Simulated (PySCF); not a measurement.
# CH6AlClFN: core binding energies at several levels of theory, part 3 of 4

PySCF 2.14.0. Atoms count from 0.

## Step 7: X-ray photoelectron lines: HF, X2C

Job settings and geometry (Å):

```
{"job": {"kind": "xps", "xc": "HF"}, "charge": 0, "multiplicity": 1}
C      1.683420     0.058520    -0.137029
Al    -0.129702     0.746336    -0.297523
N     -1.368862    -0.758678     0.292457
F     -0.783676     0.963718    -1.834080
Cl    -0.791745     2.200334     1.125488
H      1.902555    -0.320865     0.875298
H      1.891660    -0.752316    -0.855056
H      2.416834     0.857426    -0.336574
H     -2.331305    -0.415032     0.265883
H     -1.182772    -1.058430     1.250729
H     -1.316101    -1.580374    -0.311818
```

Method: delta-SCF UKS HF, pcX-2 on the ionised atom, pcseg-1 elsewhere, spin-free X2C.

Output:

```text
ground state, core basis on atom 0 (C), 139 functions
  cycle   1  E = -898.49111656  |g| = 5.87e-01
  cycle   2  E = -898.56129720  |g| = 3.42e-01
  cycle   3  E = -898.58085905  |g| = 5.24e-02
  cycle   4  E = -898.58181904  |g| = 1.15e-02
  cycle   5  E = -898.58187092  |g| = 3.11e-03
  cycle   6  E = -898.58187557  |g| = 9.88e-04
  cycle   7  E = -898.58187608  |g| = 3.00e-04
  E(ground) = -898.58187608 Eh
hole in C 1s of atom 0
  cycle   1  E = -887.38810257  |g| = 1.49e+00
  cycle   2  E = -887.75535182  |g| = 7.48e-01
  cycle   3  E = -887.93808307  |g| = 9.40e-02
  cycle   4  E = -887.94177763  |g| = 2.00e-02
  cycle   5  E = -887.94229800  |g| = 1.32e-02
  cycle   6  E = -887.94258921  |g| = 6.98e-03
  cycle   7  E = -887.94269641  |g| = 2.03e-03
  cycle   8  E = -887.94270497  |g| = 6.73e-04
  cycle   9  E = -887.94270555  |g| = 2.45e-04
  E(ion) = -887.94270555 Eh   <S^2> = 0.7833   hole on atom = 1.000   binding energy = 289.507 eV
ground state, core basis on atom 1 (Al), 150 functions
  cycle   1  E = -898.63725013  |g| = 6.80e-02
  cycle   2  E = -898.63759657  |g| = 8.62e-03
  cycle   3  E = -898.63761447  |g| = 2.66e-03
  cycle   4  E = -898.63761665  |g| = 7.75e-04
  cycle   5  E = -898.63761689  |g| = 2.03e-04
  E(ground) = -898.63761689 Eh
hole in Al 1s of atom 1
  cycle   1  E = -840.04538401  |g| = 3.96e+00
  cycle   2  E = -840.92805513  |g| = 9.63e-01
  cycle   3  E = -841.01924351  |g| = 1.03e-01
  cycle   4  E = -841.02268321  |g| = 4.17e-02
  cycle   5  E = -841.02337574  |g| = 8.15e-03
  cycle   6  E = -841.02342244  |g| = 3.13e-03
  cycle   7  E = -841.02343337  |g| = 1.07e-03
  cycle   8  E = -841.02343575  |g| = 4.72e-04
  E(ion) = -841.02343575 Eh   <S^2> = 0.7535   hole on atom = 1.000   binding energy = 1567.762 eV
hole in Al 2p of atom 1
  cycle   1  E = -895.44091382  |g| = 1.08e+00
  cycle   2  E = -895.67249638  |g| = 3.63e-01
  cycle   3  E = -895.69961867  |g| = 5.10e-02
  cycle   4  E = -895.70067700  |g| = 2.14e-02
  cycle   5  E = -895.70092595  |g| = 6.65e-03
  cycle   6  E = -895.70097087  |g| = 3.00e-03
  cycle   7  E = -895.70098510  |g| = 1.27e-03
  cycle   8  E = -895.70098891  |g| = 4.91e-04
  E(ion) = -895.70098891 Eh   <S^2> = 0.7560   hole on atom = 1.003   binding energy = 79.910 eV
  2p3/2 = 79.806 eV   2p1/2 = 80.209 eV
ground state, core basis on atom 2 (N), 139 functions
  cycle   1  E = -898.59328700  |g| = 3.06e-02
  cycle   2  E = -898.59339067  |g| = 5.48e-03
  cycle   3  E = -898.59339747  |g| = 2.79e-03
  cycle   4  E = -898.59339906  |g| = 4.85e-04
  E(ground) = -898.59339906 Eh
hole in N 1s of atom 2
  cycle   1  E = -882.92852601  |g| = 1.83e+00
  cycle   2  E = -883.36403051  |g| = 9.38e-01
  cycle   3  E = -883.58935415  |g| = 1.01e-01
  cycle   4  E = -883.59278488  |g| = 2.14e-02
  cycle   5  E = -883.59324428  |g| = 1.33e-02
  cycle   6  E = -883.59346290  |g| = 6.22e-03
  cycle   7  E = -883.59352217  |g| = 1.74e-03
  cycle   8  E = -883.59352661  |g| = 5.67e-04
  cycle   9  E = -883.59352696  |g| = 1.47e-04
  E(ion) = -883.59352696 Eh   <S^2> = 0.7751   hole on atom = 1.000   binding energy = 408.167 eV
ground state, core basis on atom 3 (F), 139 functions
  cycle   1  E = -898.63463948  |g| = 4.30e-02
  cycle   2  E = -898.63478418  |g| = 1.16e-02
  cycle   3  E = -898.63480496  |g| = 4.75e-03
  cycle   4  E = -898.63480879  |g| = 5.53e-04
  cycle   5  E = -898.63480887  |g| = 2.30e-04
  E(ground) = -898.63480887 Eh
hole in F 1s of atom 3
  cycle   1  E = -872.39111197  |g| = 2.56e+00
  cycle   2  E = -873.06668433  |g| = 1.15e+00
  cycle   3  E = -873.27668412  |g| = 7.36e-02
  cycle   4  E = -873.27801851  |g| = 1.64e-02
  cycle   5  E = -873.27819724  |g| = 6.23e-03
  cycle   6  E = -873.27822506  |g| = 1.63e-03
  cycle   7  E = -873.27822671  |g| = 3.96e-04
  E(ion) = -873.27822671 Eh   <S^2> = 0.7605   hole on atom = 1.000   binding energy = 689.988 eV
ground state, core basis on atom 4 (Cl), 150 functions
  cycle   1  E = -898.76445655  |g| = 1.26e-01
  cycle   2  E = -898.76486006  |g| = 3.62e-02
  cycle   3  E = -898.76501734  |g| = 1.50e-02
  cycle   4  E = -898.76505186  |g| = 7.38e-04
  cycle   5  E = -898.76505202  |g| = 2.24e-04
  E(ground) = -898.76505202 Eh
hole in Cl 1s of atom 4
  cycle   1  E = -793.60308132  |g| = 5.42e+00
  cycle   2  E = -794.70897345  |g| = 1.14e+00
  cycle   3  E = -794.81520709  |g| = 9.57e-02
  cycle   4  E = -794.81661568  |g| = 1.21e-02
  cycle   5  E = -794.81666999  |g| = 4.42e-03
  cycle   6  E = -794.81668036  |g| = 1.55e-03
  cycle   7  E = -794.81668247  |g| = 5.04e-04
  cycle   8  E = -794.81668274  |g| = 1.55e-04
  E(ion) = -794.81668274 Eh   <S^2> = 0.7526   hole on atom = 1.000   binding energy = 2828.579 eV
hole in Cl 2p of atom 4
  cycle   1  E = -890.78358526  |g| = 1.63e+00
  cycle   2  E = -891.18804507  |g| = 5.46e-01
  cycle   3  E = -891.22869197  |g| = 2.82e-02
  cycle   4  E = -891.22908057  |g| = 9.60e-03
  cycle   5  E = -891.22914405  |g| = 4.66e-03
  cycle   6  E = -891.22916198  |g| = 1.68e-03
  cycle   7  E = -891.22916527  |g| = 5.13e-04
  cycle   8  E = -891.22916558  |g| = 2.14e-04
  E(ion) = -891.22916558 Eh   <S^2> = 0.7566   hole on atom = 1.001   binding energy = 205.062 eV
  2p3/2 = 204.516 eV   2p1/2 = 206.122 eV
```

Wall time 24 s (1 thread of Arm Neoverse V2, shared host); peak memory 0.56 GiB.

The holes in one table. −ε is the ground-state orbital energy:

```tsv
hole	stands for	environment	ΔSCF (eV; 2p as the shell's mean)	−ε (eV)	⟨S²⟩
C1s on C0	C0	methyl carbon bonded to Al	289.51	304.6	0.783
Al1s on Al1	Al1	aluminium bonded to C, Cl, F, N	1567.76	1594.4	0.753
Al2p on Al1	Al1	aluminium bonded to C, Cl, F, N	79.94	87.0	0.756
N1s on N2	N2	donor nitrogen of a Lewis adduct	408.17	426.3	0.775
F1s on F3	F3	fluorine bonded to Al	689.99	714.1	0.761
Cl1s on Cl4	Cl4	chlorine bonded to Al	2828.58	2861.6	0.753
Cl2p on Cl4	Cl4	chlorine bonded to Al	205.05	217.2	0.757
```

With the spin-orbit splitting: Al1 2p3/2 79.81, 2p1/2 80.21 eV; Cl4 2p3/2 204.52, 2p1/2 206.12 eV. The table gives each 2p level as the mean over the whole 2p shell (two parts 2p3/2, one part 2p1/2), which differs a little from the single hole in the log.

## Step 8: X-ray photoelectron lines: SCAN, X2C

The job, as its differences from that of step 7:

```diff
@@ -1,2 +1,2 @@
-{"job": {"kind": "xps", "xc": "HF"}, "charge": 0, "multiplicity": 1}
+{"job": {"kind": "xps", "basis": "pcX-1"}, "charge": 0, "multiplicity": 1}
 C      1.683420     0.058520    -0.137029
```

Level: delta-SCF UKS SCAN, pcX-1 on the ionised atom, pcseg-1 elsewhere, spin-free X2C.

Output:

```text
ground state, core basis on atom 0 (C), 118 functions
  cycle   1  E = -900.70526105  |g| = 7.71e-01
  cycle   2  E = -900.52981820  |g| = 1.28e+00
  cycle   3  E = -900.82738588  |g| = 1.85e-01
  cycle   4  E = -900.83426845  |g| = 3.68e-02
  cycle   5  E = -900.83452011  |g| = 1.28e-02
  cycle   6  E = -900.83456748  |g| = 3.17e-03
  cycle   7  E = -900.83456979  |g| = 9.47e-04
  cycle   8  E = -900.83457080  |g| = 1.57e-04
  E(ground) = -900.87082319 Eh
hole in C 1s of atom 0
  cycle   1  E = -889.62906044  |g| = 1.50e+00
  cycle   2  E = -889.17635694  |g| = 1.65e+00
  cycle   3  E = -890.15548549  |g| = 3.03e-01
  cycle   4  E = -890.18382126  |g| = 1.36e-01
  cycle   5  E = -890.18994875  |g| = 4.85e-02
  cycle   6  E = -890.19062955  |g| = 1.33e-02
  cycle   7  E = -890.19072975  |g| = 2.99e-03
  cycle   8  E = -890.19073634  |g| = 9.08e-04
  cycle   9  E = -890.19073838  |g| = 3.95e-04
  E(ion) = -890.22582041 Eh   <S^2> = 0.7659   hole on atom = 1.000   binding energy = 289.665 eV
ground state, core basis on atom 1 (Al), 130 functions
  cycle   1  E = -900.91237377  |g| = 1.58e-01
  cycle   2  E = -900.91217458  |g| = 5.95e-02
  cycle   3  E = -900.91234075  |g| = 4.44e-02
  cycle   4  E = -900.91285072  |g| = 8.38e-03
  cycle   5  E = -900.91286566  |g| = 1.21e-03
  cycle   6  E = -900.91286553  |g| = 1.79e-04
  E(ground) = -900.91246947 Eh
hole in Al 1s of atom 1
  cycle   1  E = -842.32306751  |g| = 3.97e+00
  cycle   2  E = -842.59174933  |g| = 1.95e+00
  cycle   3  E = -843.03863163  |g| = 7.12e-01
  cycle   4  E = -843.27188989  |g| = 3.29e-01
  cycle   5  E = -843.30632533  |g| = 1.38e-01
  cycle   6  E = -843.31423608  |g| = 2.50e-02
  cycle   7  E = -843.31448611  |g| = 9.16e-03
  cycle   8  E = -843.31453937  |g| = 3.28e-03
  cycle   9  E = -843.31454367  |g| = 8.86e-04
  cycle  10  E = -843.31454348  |g| = 1.91e-04
  E(ion) = -843.31755182 Eh   <S^2> = 0.7518   hole on atom = 1.000   binding energy = 1567.238 eV
hole in Al 2p of atom 1
  cycle   1  E = -897.66760411  |g| = 1.08e+00
  cycle   2  E = -897.62485542  |g| = 9.45e-01
  cycle   3  E = -897.89032978  |g| = 2.98e-01
  cycle   4  E = -897.93504720  |g| = 8.79e-02
  cycle   5  E = -897.93618778  |g| = 5.77e-02
  cycle   6  E = -897.93758836  |g| = 9.88e-03
  cycle   7  E = -897.93763488  |g| = 3.62e-03
  cycle   8  E = -897.93764199  |g| = 1.26e-03
  cycle   9  E = -897.93764385  |g| = 1.90e-04
  E(ion) = -897.94439489 Eh   <S^2> = 0.7514   hole on atom = 1.004   binding energy = 80.765 eV
  2p3/2 = 80.753 eV   2p1/2 = 81.220 eV
ground state, core basis on atom 2 (N), 118 functions
  cycle   1  E = -900.83512895  |g| = 3.86e-02
  cycle   2  E = -900.83495885  |g| = 4.63e-02
  cycle   3  E = -900.83539073  |g| = 6.17e-03
  cycle   4  E = -900.83539789  |g| = 2.91e-03
  cycle   5  E = -900.83540118  |g| = 5.24e-04
  cycle   6  E = -900.83539981  |g| = 2.22e-04
  E(ground) = -900.87042378 Eh
hole in N 1s of atom 2
  cycle   1  E = -885.16265376  |g| = 1.84e+00
  cycle   2  E = -880.55480807  |g| = 3.12e+00
  cycle   3  E = -885.59234531  |g| = 5.74e-01
  cycle   4  E = -885.75442167  |g| = 3.46e-01
  cycle   5  E = -885.82697893  |g| = 7.25e-02
  cycle   6  E = -885.82944782  |g| = 3.37e-02
  cycle   7  E = -885.82988493  |g| = 1.42e-02
  cycle   8  E = -885.82994931  |g| = 4.04e-03
  cycle   9  E = -885.82995669  |g| = 9.64e-04
  cycle  10  E = -885.82995723  |g| = 4.65e-04
  E(ion) = -885.86480150 Eh   <S^2> = 0.7635   hole on atom = 1.000   binding energy = 408.324 eV
ground state, core basis on atom 3 (F), 118 functions
  cycle   1  E = -900.83045815  |g| = 6.01e-02
  cycle   2  E = -900.82991157  |g| = 7.64e-02
  cycle   3  E = -900.83080041  |g| = 1.29e-02
  cycle   4  E = -900.83081959  |g| = 6.17e-03
  cycle   5  E = -900.83082590  |g| = 3.82e-04
  E(ground) = -900.87106127 Eh
hole in F 1s of atom 3
  cycle   1  E = -874.56140275  |g| = 2.57e+00
  cycle   2  E = -874.60322513  |g| = 2.03e+00
  cycle   3  E = -875.40920782  |g| = 2.54e-01
  cycle   4  E = -875.42062859  |g| = 1.26e-01
  cycle   5  E = -875.43065984  |g| = 1.80e-02
  cycle   6  E = -875.43081973  |g| = 7.18e-03
  cycle   7  E = -875.43083924  |g| = 2.14e-03
  cycle   8  E = -875.43084104  |g| = 4.96e-04
  E(ion) = -875.47863522 Eh   <S^2> = 0.7560   hole on atom = 1.000   binding energy = 690.963 eV
ground state, core basis on atom 4 (Cl), 130 functions
  cycle   1  E = -901.01533488  |g| = 3.16e-01
  cycle   2  E = -901.01472962  |g| = 8.71e-02
  cycle   3  E = -901.01329461  |g| = 1.28e-01
  cycle   4  E = -901.01585915  |g| = 4.54e-03
  cycle   5  E = -901.01586315  |g| = 2.80e-03
  cycle   6  E = -901.01586447  |g| = 9.12e-05
  E(ground) = -901.03520965 Eh
hole in Cl 1s of atom 4
  cycle   1  E = -795.85709714  |g| = 5.47e+00
  cycle   2  E = -796.58969975  |g| = 2.02e+00
  cycle   3  E = -797.00074784  |g| = 5.24e-01
  cycle   4  E = -797.07401926  |g| = 2.32e-01
  cycle   5  E = -797.09248755  |g| = 8.86e-02
  cycle   6  E = -797.09469869  |g| = 2.60e-02
  cycle   7  E = -797.09482360  |g| = 1.68e-02
  cycle   8  E = -797.09496904  |g| = 2.08e-03
  cycle   9  E = -797.09497046  |g| = 6.02e-04
  cycle  10  E = -797.09496936  |g| = 1.81e-04
  E(ion) = -797.12460648 Eh   <S^2> = 0.7520   hole on atom = 1.000   binding energy = 2827.552 eV
hole in Cl 2p of atom 4
  cycle   1  E = -892.99296603  |g| = 1.70e+00
  cycle   2  E = -893.17860995  |g| = 1.11e+00
  cycle   3  E = -893.43819913  |g| = 1.57e-01
  cycle   4  E = -893.44084774  |g| = 1.42e-01
  cycle   5  E = -893.44834124  |g| = 2.51e-02
  cycle   6  E = -893.44851793  |g| = 1.19e-02
  cycle   7  E = -893.44858665  |g| = 1.76e-03
  cycle   8  E = -893.44858976  |g| = 5.83e-04
  cycle   9  E = -893.44858954  |g| = 1.95e-04
  E(ion) = -893.47868213 Eh   <S^2> = 0.7514   hole on atom = 1.001   binding energy = 205.624 eV
  2p3/2 = 205.042 eV   2p1/2 = 206.684 eV
```

Run time: 27 s. Hardware: 1 thread of Arm Neoverse V2, shared host; peak memory 0.56 GiB.

Binding energies by hole, beside the orbital energy of the ground state; the difference holds orbital relaxation and, for a density functional, its self-interaction error:

```tsv
hole	stands for	environment	ΔSCF (eV; 2p as the shell's mean)	−ε (eV)	⟨S²⟩
C1s on C0	C0	methyl carbon bonded to Al	289.67	272.5	0.766
Al1s on Al1	Al1	aluminium bonded to C, Cl, F, N	1567.24	1518.2	0.752
Al2p on Al1	Al1	aluminium bonded to C, Cl, F, N	80.91	70.8	0.751
N1s on N2	N2	donor nitrogen of a Lewis adduct	408.32	388.3	0.763
F1s on F3	F3	fluorine bonded to Al	690.96	664.3	0.756
Cl1s on Cl4	Cl4	chlorine bonded to Al	2827.55	2762.6	0.752
Cl2p on Cl4	Cl4	chlorine bonded to Al	205.59	192.3	0.751
```

With the spin-orbit splitting: Al1 2p3/2 80.75, 2p1/2 81.22 eV; Cl4 2p3/2 205.04, 2p1/2 206.68 eV. The table gives each 2p level as the mean over the whole 2p shell (two parts 2p3/2, one part 2p1/2), which differs a little from the single hole in the log.

(Continued in part 4 of 4.)
